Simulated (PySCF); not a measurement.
# C6H12O2 (tert-butyl acetate) at 5 levels

Wanted: a comparison of 5 runs (B3LYP/def2-SVP, BHLYP/def2-SVP, M06-L/def2-SVP, PBE0/def2-SVP, r2SCAN/def2-SVP) of C6H12O2 (tert-butyl acetate). The job is set up through a Python script.

Program for the calculation: PySCF 2.14.0.

### 1 The structure to begin with

C6H12O2: 20 atoms, total charge 0, spin state singlet. SMILES: `CC(=O)OC(C)(C)C`. The coordinates come from a PBE0-D4/def2-TZVP relaxation. This is one conformer, not always the lowest.

Some bond lengths: C1–C2 1.501 Å, C2–O3 1.203 Å, C2–O4 1.336 Å, O4–C5 1.458 Å, C5–C6 1.519 Å, C5–C7 1.518 Å, C5–C8 1.519 Å, C1–H9 1.087 Å, C1–H10 1.092 Å, C1–H11 1.092 Å, C6–H12 1.092 Å, C6–H13 1.088 Å, C6–H14 1.092 Å, C7–H15 1.092 Å, C7–H16 1.092 Å, C7–H17 1.092 Å. Some angles: C1–C2–O3 124.4°, C1–C2–O4 110.2°, O3–C2–O4 125.4°, C2–O4–C5 121.5°, O4–C5–C6 110.2°, O4–C5–C7 102.9°, O4–C5–C8 110.2°, C6–C5–C7 110.5°, C6–C5–C8 112.2°, C7–C5–C8 110.5°.

### 2 The energy at B3LYP/def2-SVP (run 1)

File start.xyz:

```xyz
20
C6H12O2
C      2.469590     0.333800    -1.614200
C      1.356490    -0.383250    -0.907150
O      1.234200    -1.579280    -0.869750
O      0.531810     0.496850    -0.332390
C     -0.638030     0.063150     0.422410
C     -1.597100    -0.690760    -0.483140
C     -1.253800     1.374380     0.874780
C     -0.210940    -0.766030     1.621720
H      3.133180    -0.392530    -2.076690
H      2.058250     1.002210    -2.372830
H      3.024510     0.950410    -0.904770
H     -1.840810    -0.089160    -1.361790
H     -1.173770    -1.639280    -0.807890
H     -2.524470    -0.887760     0.059420
H     -2.154320     1.181270     1.460660
H     -1.524330     1.988670     0.013900
H     -0.550680     1.935740     1.492990
H     -1.082140    -0.965760     2.249670
H      0.519140    -0.217360     2.221130
H      0.223220    -1.715320     1.313920
```

File run.py:

```python
# tert-butyl acetate
from pyscf import gto, dft

mol = gto.Mole()
mol.atom = 'start.xyz'
mol.max_memory = 1860
mol.verbose = 3
mol.basis = 'def2-svp'
mol.build()

ks = dft.RKS(mol, xc='b3lyp')
ks.conv_tol = 1e-10
ks.grids.level = 5
ks.kernel()
if not ks.converged:
    ks = ks.newton().run(ks.mo_coeff, ks.mo_occ)

etot = ks.e_tot
print('E(%s) = %.9f' % ('B3LYP', etot))
```

Started as:

```bash
$ OMP_NUM_THREADS=1 python run.py
```

What it wrote:

```text
converged SCF energy = -386.054035430994
E(B3LYP) = -386.054035431
```

It took 91 s on 1 thread of Intel Xeon at 2.70GHz, shared host; peak memory 1.5 GiB.

### 3 A single-point energy at BHLYP/def2-SVP (run 2)

File job.py:

```python
from pyscf import gto, dft

system = gto.Mole()
system.atom = '''
C    2.469590   0.333800  -1.614200
C    1.356490  -0.383250  -0.907150
O    1.234200  -1.579280  -0.869750
O    0.531810   0.496850  -0.332390
C   -0.638030   0.063150   0.422410
C   -1.597100  -0.690760  -0.483140
C   -1.253800   1.374380   0.874780
C   -0.210940  -0.766030   1.621720
H    3.133180  -0.392530  -2.076690
H    2.058250   1.002210  -2.372830
H    3.024510   0.950410  -0.904770
H   -1.840810  -0.089160  -1.361790
H   -1.173770  -1.639280  -0.807890
H   -2.524470  -0.887760   0.059420
H   -2.154320   1.181270   1.460660
H   -1.524330   1.988670   0.013900
H   -0.550680   1.935740   1.492990
H   -1.082140  -0.965760   2.249670
H    0.519140  -0.217360   2.221130
H    0.223220  -1.715320   1.313920
'''
system.spin = 0
system.basis = 'def2-svp'
system.max_memory = 1860
system.verbose = 4
system.build()

calc0 = dft.RKS(system)
calc0.xc = 'bhandhlyp'
calc0.grids.level = 5
calc0.conv_tol = 1e-10
calc0.kernel()
if not calc0.converged:
    calc0 = calc0.newton().run(calc0.mo_coeff, calc0.mo_occ)

e_tot = calc0.e_tot
print('E = %.10f Eh' % e_tot)
```

Started as:

```bash
$ OMP_NUM_THREADS=1 python job.py
```

What it wrote:

```text
PySCF version 2.14.0

[... 92 lines left out ...]
converged SCF energy = -385.822539100274
E = -385.8225391003 Eh
```

Run time: 83 s. Hardware: 1 thread of Intel Xeon at 2.70GHz, shared host; peak memory 1.5 GiB.

### 4 The energy at M06-L/def2-SVP (run 3)

File run.py:

```python
from pyscf import gto, dft

molecule = gto.Mole()
molecule.atom = '''
C    2.469590   0.333800  -1.614200
C    1.356490  -0.383250  -0.907150
O    1.234200  -1.579280  -0.869750
O    0.531810   0.496850  -0.332390
C   -0.638030   0.063150   0.422410
C   -1.597100  -0.690760  -0.483140
C   -1.253800   1.374380   0.874780
C   -0.210940  -0.766030   1.621720
H    3.133180  -0.392530  -2.076690
H    2.058250   1.002210  -2.372830
H    3.024510   0.950410  -0.904770
H   -1.840810  -0.089160  -1.361790
H   -1.173770  -1.639280  -0.807890
H   -2.524470  -0.887760   0.059420
H   -2.154320   1.181270   1.460660
H   -1.524330   1.988670   0.013900
H   -0.550680   1.935740   1.492990
H   -1.082140  -0.965760   2.249670
H    0.519140  -0.217360   2.221130
H    0.223220  -1.715320   1.313920
'''
molecule.basis = 'def2-svp'
molecule.charge = 0
molecule.max_memory = 1860
molecule.verbose = 4
molecule.build()

calc0 = dft.RKS(molecule)
calc0.xc = 'm06-l'
calc0.grids.level = 5
calc0.conv_tol = 1e-10
calc0.kernel()
if not calc0.converged:
    calc0 = calc0.newton().run(calc0.mo_coeff, calc0.mo_occ)

energy = calc0.e_tot
print('Final energy', energy)
```

Started as:

```bash
$ OMP_NUM_THREADS=1 python run.py
```

What it wrote:

```text
PySCF version 2.14.0

[... 92 lines left out ...]
converged SCF energy = -386.005826219483
Final energy -386.00582621948325
```

Wall time 3.2 min (1 thread of Intel Xeon at 2.70GHz, shared host); peak memory 1.6 GiB.

Run 4 isn't shown in full; the table further down has it.

### 5 The energy at r2SCAN/def2-SVP (run 5)

File input.py:

```python
# tert-butyl acetate
from pyscf import gto, dft

mol = gto.Mole()
mol.atom = '''
C      4.666849     0.630791    -3.050396
C      2.563395    -0.724238    -1.714265
O      2.332300    -2.984407    -1.643589
O      1.004975     0.938910    -0.628126
C     -1.205702     0.119336     0.798239
C     -3.018082    -1.305347    -0.913002
C     -2.369339     2.597202     1.653095
C     -0.398619    -1.447587     3.064607
H      5.920852    -0.741774    -3.924375
H      3.889529     1.893902    -4.483999
H      5.715496     1.796015    -1.709768
H     -3.478627    -0.168488    -2.573410
H     -2.218104    -3.097790    -1.526691
H     -4.770557    -1.677623     0.112288
H     -4.071075     2.232277     2.760247
H     -2.880566     3.758042     0.026267
H     -1.040634     3.658018     2.821342
H     -2.044948    -1.825022     4.251260
H      0.981032    -0.410751     4.197327
H      0.421825    -3.241485     2.482949
'''
mol.spin = 0
mol.verbose = 4
mol.basis = 'def2-svp'
mol.max_memory = 1860
mol.unit = 'bohr'
mol.build()

myscf = dft.RKS(mol)
myscf.xc = 'r2scan'
myscf.grids.level = 5
myscf.conv_tol = 1e-10
myscf.kernel()
if not myscf.converged:
    myscf = myscf.newton().run(myscf.mo_coeff, myscf.mo_occ)

energy = myscf.e_tot
print('E(%s) = %.9f' % ('R2SCAN', energy))
```

Started as:

```bash
$ OMP_NUM_THREADS=1 python input.py
```

What it wrote:

```text
PySCF version 2.14.0

[... 95 lines left out ...]
converged SCF energy = -385.82991249227
E(R2SCAN) = -385.829912492
```

Wall time 3 min (1 thread of Intel Xeon at 2.70GHz, shared host); peak memory 1.6 GiB.

### 6 All runs side by side

```csv
run,level,energy (Eh),dipole moment (D),HOMO energy (eV),LUMO energy (eV),wall time
1,B3LYP/def2-SVP,-386.054035,1.82,-7.23,0.38,91 s
2,BHLYP/def2-SVP,-385.822539,1.90,-9.17,1.88,83 s
3,M06-L/def2-SVP,-386.005826,1.90,-6.21,-0.19,3.2 min
4,PBE0/def2-SVP,-385.609763,1.86,-7.54,0.63,93 s
5,r2SCAN/def2-SVP,-385.829912,1.88,-6.20,-0.25,3 min
```

### 7 Outcome

| quantity | value |
| --- | --- |
| run 5: total energy | -385.82991 Eh |
| run 5: dipole moment | 1.88 D |
| run 5: HOMO energy | -6.20 eV |
| run 5: LUMO energy | -0.25 eV |
| run 5: HOMO–LUMO gap | 5.95 eV |

In words: The dipole moment (its size) runs from 1.82 D (B3LYP/def2-SVP) to 1.90 D (BHLYP/def2-SVP). The HOMO–LUMO gap runs from 5.95 eV (r2SCAN/def2-SVP) to 11.05 eV (BHLYP/def2-SVP). Totals of different functionals can't be ranked against each other. All runs together took 11 min, the longest 3.2 min.
